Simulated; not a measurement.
# Be2ZnO3: further runs on a relaxed guess

The task, for Be2ZnO3: see whether it has a gap, which orbitals make up the states near it and how charge is shared, tighten the relaxation, compute its phonons and get the carriers' masses.

Computed with an electronic-structure code (DFT PBE, scalar-relativistic, plane waves, PAW, unless a step's input says otherwise).

1 further run of the same task is left out (set aside as unsound or not needed).

**1. The structure to begin with**

Symmetry: I-4m2, No. 119, tetragonal system. Conventional cell: a = 2.844 Å, b = 2.844 Å, c = 12.659 Å, α = 90.00°, β = 90.00°, γ = 90.00°. Be (site symmetry 2mm) is surrounded by 4 O at 1.68 to 1.69 Å. Around Zn (site symmetry -4m2) lie 4 O at 1.96 Å. O (site symmetry 2mm) has 2 Be at 1.68 Å and 2 Zn at 1.96 Å as nearest neighbours. O (site symmetry -4m2) is surrounded by 4 Be at 1.69 Å.

As a file:

```
CELL_PARAMETERS angstrom
-1.42214 1.42214 6.32931
1.42214 -1.42214 6.32931
1.42214 1.42214 -6.32931
ATOMIC_POSITIONS crystal
Be 0.82212 0.82212 0.00000
Be 0.17788 0.17788 0.00000
Zn 0.50000 0.50000 0.00000
O 0.89312 0.39312 0.50000
O 0.25000 0.75000 0.50000
O 0.60688 0.10688 0.50000
```

The cell was relaxed beforehand at this level, from a generated guess; it needn't be the stable form of this composition. At a tolerance of 0.02 Å it has space group I-4m2 (No. 119); it has 8.53 Å³/atom, an uncorrected energy of -2.21 eV/atom over the elements.

**2. Electronic structure at the relaxed geometry**

input.yaml

```yaml
crystal:
  lattice:
    - [-1.4221392763, 1.4221392763, 6.3293109746]
    - [1.4221392763, -1.4221392763, 6.3293109746]
    - [1.4221392763, 1.4221392763, -6.3293109746]
  atoms:
    - { symbol: Be, position: [0.8221215783, 0.8221215783, 0.0] }
    - { symbol: Be, position: [0.1778784217, 0.1778784217, 0.0] }
    - { symbol: Zn, position: [0.5, 0.5, 0.0] }
    - { symbol: O, position: [0.8931200862, 0.3931200862, 0.5] }
    - { symbol: O, position: [0.25, 0.75, 0.5] }
    - { symbol: O, position: [0.6068799138, 0.1068799138, 0.5] }
basis:
  ecutwfc: 420
kpoints:
  mp_grid: { grid: [12, 12, 12] }
  band_path:
    path:
      - [[0.0, 0.0, 0.0], [0.0, 0.0, 0.5], [0.25, 0.25, 0.25], [0.0, 0.5, 0.0], [0.0, 0.0, 0.0], [0.5, 0.5, -0.5], [0.26262151, 0.73737849, -0.26262151]]
      - [[-0.26262151, 0.26262151, 0.26262151], [0.0, 0.0, 0.0]]
      - [[0.0, 0.0, 0.5], [-0.02524303, 0.02524303, 0.5]]
      - [[0.5, 0.5, -0.02524303], [0.5, 0.5, -0.5]]
    npoints: 14
hamiltonian:
  xc: pbe
scf:
  occupations: { method: gaussian, width: 0.02 }
  n_extra_bands: 15
output:
  forces: true
  stress: true
  eigenvalues: true
  populations: true
  dos: { projected: true, de: 0.02, nscf_kmesh: { grid: [18, 18, 18] } }
  bader: true
  write_density: true
  write_potential: true
  elf: true
  volumetric_format: npy
```

Started as:

```console
> dft run input.yaml --threads 1 --pin off --max-ram 2560MiB --backend cpu --events-out ev --progress --plain --runs-dir out
```

Output:

```text
Warning: RAYON_NUM_THREADS=1 ignored (pool sized by the plan → 1); use --threads N
basis.fft_grid_basis auto: the FFT boxes are laid along the combinations [[1, -1, 0], [0, 1, 0], [1, 0, 1]] of the cell's own vectors, 4.022, 6.641 and 2.844 Å long. The dense box has 27×45×20 points. Along the cell's own vectors, as sized, it would have 45×45×45, 3.75 times as many. Of the 8 symmetry operations that the crystal satisfies within crystal.symmetry.tolerance (time reversal apart; of a slab, those that keep its plane) the dense box along the cell's own vectors carries 8, and the one as laid loses 7 of those. basis.fft_grid_basis: typed keeps the cell's own vectors: state it where this run's energies or levels are differenced outside the engine with another run's, or held beside a run that keeps those vectors. Those combinations have planes normal to reciprocal vector 3, as the cell's own vectors have. Each planar average written beside output.write_density, output.write_potential has a row for each plane of the box: 20. The volumetric files lie along those combinations, not along the cell's own vectors: a cube or XSF file states them, and fields.json those of NumPy files.
scf.n_extra_bands = 15 over 17 filled bands (N_el = 34.0): the run solves 32 bands
Engine: dft, aarch64-unknown-linux-gnu
Pseudopotentials: kind: paw
Pseudopotential: Be, paw, valence charge 2, recommended cutoff 420 eV (normal), Be.paw
Pseudopotential: Zn, paw, valence charge 12, recommended cutoff 420 eV (normal), Zn.paw
Pseudopotential: O, paw, valence charge 6, recommended cutoff 420 eV (normal), O.paw
Functional definition: PBE
  parameter kappa = 0.804
  parameter beta = 0.06672455060314922
  exchange = pbe_x(kappa = kappa, mu = beta*pi^2/3)
  correlation = pbe_c(beta = beta)
Crystal: 6 atoms, lattice volume = 51.204 Å³
Basis set: ecut = 420 eV, 985 PW (Γ), FFT grids on a1−a2, a2, a1+a3, exchange–correlation on 54×90×40 points (8 copies of the dense FFT grid, shifted against one another)
Bands: 32, of which v1, the nominal top of the filled ones, is band 17 counted from 1 (16 counted from 0)
Symmetry: 8 space group operations
Space group: I-4m2 (ITA 119), of the structure as read, at distance tolerance 3.7e-5 Å
k-points: 163 of 1728 (time reversal used)
Non-local potential: Be, projectors of the file, l = 0: 2, l = 1: 2, l = 2: 1
Non-local potential: Zn, projectors of the file, l = 0: 2, l = 1: 2, l = 2: 3, l = 3: 1
Non-local potential: O, projectors of the file, l = 0: 2, l = 1: 2, l = 2: 1
PAW form: soft (Blöchl's): semilocal exchange-correlation on the pseudo side does not see the compensation charge
PAW one-centre angular grid: Be, 110 points (default); XC on 64 Gauss nodes
PAW one-centre angular grid: Zn, 590 points (default); XC on 64 Gauss nodes
PAW one-centre angular grid: O, 110 points (default); XC on 64 Gauss nodes
Initial density: superposition of atomic densities (neutral atoms: chi_scale 0, normalization atom), corrected by the library's trained network
Initial wavefunctions: pseudopotential atomic-orbital guess
Functional: x = pbe(κ = 0.804, μ = 0.2195149727645171), c = pbe(β = 0.06672455060314922)
SCF iter   1: F=—  HF=-5212.697422 eV  |F-HF|=—  |Δ(HF+E_count)|=         —  Δρ=1.55e-3  dr2=1.08e-3  ethr=1.77e-3  ⟨swp⟩=6.3  Hψ=27433  notcnv=0  defer=56
preconditioner: auto → none  [insulator: Δε(μ)=3.081 eV  Ē_g=19.781 eV  σ=0.020 eV  W_gap=1.00  n_scr=12 (ndim 8)  ℏωp=30.3 eV  f_vac=0.000  D(μ)=0.00/eV (n_scr^D=0)  ε∞_Penn≈3.3]
SCF iter   2: F=—  HF=-5212.697681 eV  |F-HF|=—  |Δ(HF+E_count)|=   2.58e-4  Δρ=7.66e-4  dr2=2.23e-4  ethr=3.16e-6  ⟨swp⟩=2.1  Hψ=9204  notcnv=0  defer=1317
SCF iter   3: F=—  HF=-5212.697715 eV  |F-HF|=—  |Δ(HF+E_count)|=   3.42e-5  Δρ=2.78e-4  dr2=3.77e-5  ethr=6.56e-7  ⟨swp⟩=2.4  Hψ=5446  notcnv=0  defer=1317
SCF iter   4: F=—  HF=-5212.697746 eV  |F-HF|=—  |Δ(HF+E_count)|=   3.08e-5  Δρ=8.25e-5  dr2=2.75e-6  ethr=1.11e-7  ⟨swp⟩=2.1  Hψ=5848  notcnv=0  defer=1317
SCF iter   5: F=—  HF=-5212.697745 eV  |F-HF|=—  |Δ(HF+E_count)|=   7.72e-7  Δρ=3.00e-5  dr2=3.93e-7  ethr=8.09e-9  ⟨swp⟩=2.0  Hψ=5815  notcnv=0  defer=1317
SCF iter   6: F=-5212.697745 eV  HF=-5212.697745 eV  |F-HF|=7.91e-8  |Δ(HF+E_count)|=   9.68e-8  Δρ=1.18e-5  dr2=5.64e-8  ethr=2.94e-10  ⟨swp⟩=12.0  Hψ=35797  notcnv=0
SCF 1 converged in 6 iterations: F = -5212.697745 eV  dr2 = 5.64e-8
NSCF: frozen V_eff on 130 k-points
NSCF: frozen V_eff on 480 k-points
SCF converged after 6 iterations
Free energy (F): -5212.697745 eV
Harris-Foulkes:  -5212.697745 eV  (|F-HF|=7.91e-8)
Internal energy: -5212.697745 eV  (E = F + TS)
E sigma→0 (E₀):  -5212.697745 eV
Fermi energy:    8.426179 eV
--- Per-component energies (eV) ---
  E_band       = 28.788387
  E_kinetic    = 702.116974
  E_local      = -2850.372528  (includes V_loc(G=0)·N_el)
  E_nonlocal   = 771.538019
  E_hartree    = 1147.605781
  E_xc         = -398.390617
  E_vxc        = -376.666195  (∫ρ·V_xc dr)
  E_paw        = -2425.385007  (= ΣΔE_a)
  E_vpaw       = -513.051050  (= ΣTr[D̂ρ^β])
  E_aug_tail   = 0.007044  (compensation charges beyond the density's cutoff)
  E_ewald      = -2159.817410
  E_smearing   = -0.000000  (= −TS)
  E_closure    = -0.000000  (closes the sum)
  Σ components = -5212.697745   (vs F -5212.697745, Δ=0.00e0)
--- Forces (eV/Å), atoms counted from 1 ---
  atom   1  Be     0.00000000     0.00000000    -0.00052632
  atom   2  Be    -0.00000000     0.00000000     0.00052632
  atom   3  Zn    -0.00000000     0.00000000     0.00000000
  atom   4  O     -0.00000000     0.00000000     0.00050191
  atom   5  O      0.00000000    -0.00000000    -0.00000000
  atom   6  O      0.00000000     0.00000000    -0.00050191
  max |Σ_I F_I| component: 2.28e-17 eV/Å
--- Stress (GPa, compression-positive) ---
        0.004482       0.000000       0.000000
        0.000000       0.004482      -0.000000
        0.000000       0.000000      -0.008513
  P = ⅓ Tr σ = 0.0002 GPa (0.002 kbar)
--- Band table (eV; the first three rows and the last of 163) ---
  k-point 0: bands = ["-11.7689", "-10.7744", "-10.1720", "0.9362", "1.0031", "1.6791", "1.6791", "2.4510", "2.9223", "3.6365", "4.0943", "4.0943", "4.9036", "4.9036", "6.0218", "6.8845", "6.8845", "9.9678", "13.7851", "14.0285", "17.8861", "20.2660", "20.9666", "20.9666", "21.0784", "21.2781", "22.7754", "22.7754", "23.6764", "23.6764", "24.2703", "30.8434"]
  k-point 1: bands = ["-11.6677", "-10.7223", "-10.1475", "0.9822", "1.0341", "1.6186", "1.6639", "2.3916", "2.7338", "3.4982", "4.0076", "4.1794", "4.7043", "4.8254", "6.0187", "6.4818", "6.7892", "10.4389", "14.2688", "14.4034", "17.9381", "20.0572", "20.2923", "20.9841", "21.3211", "21.3386", "21.9613", "23.0528", "23.4393", "23.9561", "25.3066", "29.1640"]
  k-point 2: bands = ["-11.3822", "-10.5808", "-10.0895", "1.1034", "1.1258", "1.4736", "1.6486", "2.2318", "2.4414", "3.0369", "3.7011", "4.1393", "4.5716", "4.6693", "5.7185", "5.9657", "6.4953", "11.2721", "15.3206", "15.5028", "17.9705", "19.0272", "19.4394", "21.2510", "21.3325", "21.7061", "21.7103", "21.9371", "23.5103", "25.5078", "26.1342", "26.3520"]
  k-point 162: bands = ["-11.5688", "-11.1940", "-9.9408", "0.8333", "1.1090", "1.7121", "1.7121", "2.4510", "2.7345", "3.7780", "3.7780", "4.5316", "4.8821", "5.4175", "5.4175", "6.6376", "6.6376", "10.9050", "13.1037", "14.0636", "17.9300", "20.2496", "21.2019", "21.2019", "21.2159", "22.0010", "22.1982", "22.1982", "24.0926", "24.0926", "24.8652", "26.2967"]
--- Löwdin populations: 6 sites ---
  site symbol       q [e]
     0     Be      0.4582
     1     Be      0.4582
     2     Zn     10.5899
     3      O      7.2790
     4      O      7.3215
     5      O      7.2790
  spilling = 0.018066 (of n_electrons = 34.000000)
--- Bader charges: 6 sites ---
  site symbol  charge [e]  shift [e]
     0     Be      1.7334     0.0003
     1     Be      1.7334     0.0003
     2     Zn      1.1819     0.0128
     3      O     -1.4628     0.0065
     4      O     -1.7229     0.0003
     5      O     -1.4628     0.0065
  estimated error of the sums over rays = 3.4e-4 e
```

Wall time 2.6 min (1 thread of Arm Neoverse V2, shared host); peak memory 0.66 GiB.

Site by site:

```tsv
atom	Löwdin electrons	Bader charge (e)	Bader volume (Å³)
Be1	0.46	+1.73	1.5
Be2	0.46	+1.73	1.5
Zn3	10.59	+1.18	10.1
O4	7.28	-1.46	12.4
O5	7.32	-1.72	13.3
O6	7.28	-1.46	12.4
```

The Löwdin counts miss 0.61 of the 34 electrons, which the atomic orbitals do not span, so they are no charges.

bands.tsv at the labelled points (eV, zero at the valence-band top; the bands nearest the gap):

```tsv
point	band 14	band 15	band 16	band 17	band 18	band 19	band 20
Γ	-1.98	-0.86	0.00	0.00	3.08	6.90	7.14
X	-2.74	-2.46	-2.42	-2.25	5.83	7.15	8.41
P	-2.57	-2.44	-2.43	-2.36	6.25	6.42	8.90
N	-1.82	-1.80	-1.12	-0.17	6.55	6.65	10.74
Γ	-1.98	-0.86	0.00	0.00	3.08	6.90	7.14
M	-1.47	-1.47	-0.25	-0.25	4.02	6.22	7.18
S	-1.76	-1.42	-1.25	-0.17	6.34	6.81	10.75
S0	-1.76	-1.42	-1.25	-0.17	6.34	6.81	10.75
Γ	-1.98	-0.86	0.00	0.00	3.08	6.90	7.14
X	-2.74	-2.46	-2.42	-2.25	5.83	7.15	8.41
R	-2.71	-2.48	-2.46	-2.19	5.88	7.12	8.43
G	-2.71	-2.48	-2.46	-2.19	5.88	7.12	8.43
M	-1.47	-1.47	-0.25	-0.25	4.02	6.22	7.18
```

Highest filled and lowest empty level along the path:

```
distance (1/Å)  highest filled (eV)  lowest empty (eV)
          0.00                 0.00               3.08
          0.45                -0.28               4.15
          0.89                -1.06               5.31
          1.34                -1.81               5.83
          1.60                -2.25               5.84
          1.67                -2.28               5.93
          1.74                -2.33               6.09
          1.81                -2.36               6.25
          2.13                -1.60               6.46
          2.44                -0.84               6.58
          2.76                -0.27               6.60
          3.08                -0.17               5.95
          3.40                -0.12               4.84
          3.72                -0.04               3.75
          4.05                 0.00               3.08
          4.19                -0.04               3.25
          4.33                -0.14               3.64
          4.47                -0.23               3.97
          4.69                -0.24               4.07
          4.99                -0.20               4.43
          5.29                -0.16               5.18
          5.59                -0.17               6.34
          5.84                -0.17               5.86
          6.17                -0.10               4.65
          6.50                -0.02               3.52
          6.75                -2.25               5.83
          6.77                -2.24               5.83
          6.80                -2.23               5.85
          6.82                -2.20               5.87
          6.94                -2.02               6.11
          7.36                -0.86               5.98
          7.78                -0.11               4.68
          8.21                -0.23               4.04
```

Counts of states by energy window (eV from the valence-band top), total and by projection:

```
from  to  total  Zn 4s  Zn 3d  O 2p
  -6  -5   7.08   0.18   4.04  2.61
  -5  -4   5.31   0.07   3.31  1.71
  -4  -3   3.74   0.09   0.92  2.47
  -3  -2   4.38   0.05   0.50  3.60
  -2  -1   4.14   0.01   0.47  3.49
  -1   0   2.23   0.00   0.31  1.86
   0   1   0.00   0.00   0.00  0.00
   1   2   0.00   0.00   0.00  0.00
   2   3   0.00   0.00   0.00  0.00
   3   4   0.12   0.05   0.00  0.03
   4   5   0.49   0.23   0.00  0.13
   5   6   0.76   0.33   0.01  0.14
   6   7   0.99   0.22   0.01  0.09
   7   8   1.15   0.12   0.00  0.08
   8   9   1.12   0.03   0.00  0.08
```

A further 7 or so states lie below the table's range.

Axes a, b and c in the maps are those of this run's conventional cell (a, b, c = 2.844, 2.844, 12.659 Å).

Density in a lattice plane of the grid's cell (edges 2.84 and 12.66 Å, at 0.000 of the third edge), which holds Be and Zn and O.

Ten even steps from '0' (0.05 e/Å³) to '9' (41.78 e/Å³):
```
000000
000100
000000
000000
000000
000000
000000
000100
000000
910001
000000
000000
000000
000000
000100
000000
000000
000000
000000
000000
```
Columns run along the first of these edges and rows up along the second, over one cell in 6 and 20 even steps from the bottom left corner. Atoms in the plane (fractional): Be at (0.00, 0.82), Be at (0.00, 0.18), Zn at (0.00, 0.50), O at (0.50, 0.89), O at (0.50, 0.25), O at (0.50, 0.61).

ELF in the same plane.

Ten even steps from '0' (0.00) to '9' (0.85):
```
027872
179397
069996
002320
100000
001310
038983
059395
016861
001110
011011
000000
001210
028982
179297
059995
001210
100000
000000
001110
```
Columns run along the first of these edges and rows up along the second, over one cell in 6 and 20 even steps from the bottom left corner. Atoms in the plane (fractional): Be at (0.00, 0.82), Be at (0.00, 0.18), Zn at (0.00, 0.50), O at (0.50, 0.89), O at (0.50, 0.25), O at (0.50, 0.61).

Both are smooth fields of the valence electrons: close to the nuclei they are not physical.

The highest ELF values outside the cores: 0.87 on the O–Be line, 0.7 Å from O; 0.84 in the shell around O, 0.6 Å from O.

(Continued in part 2 of 3.)
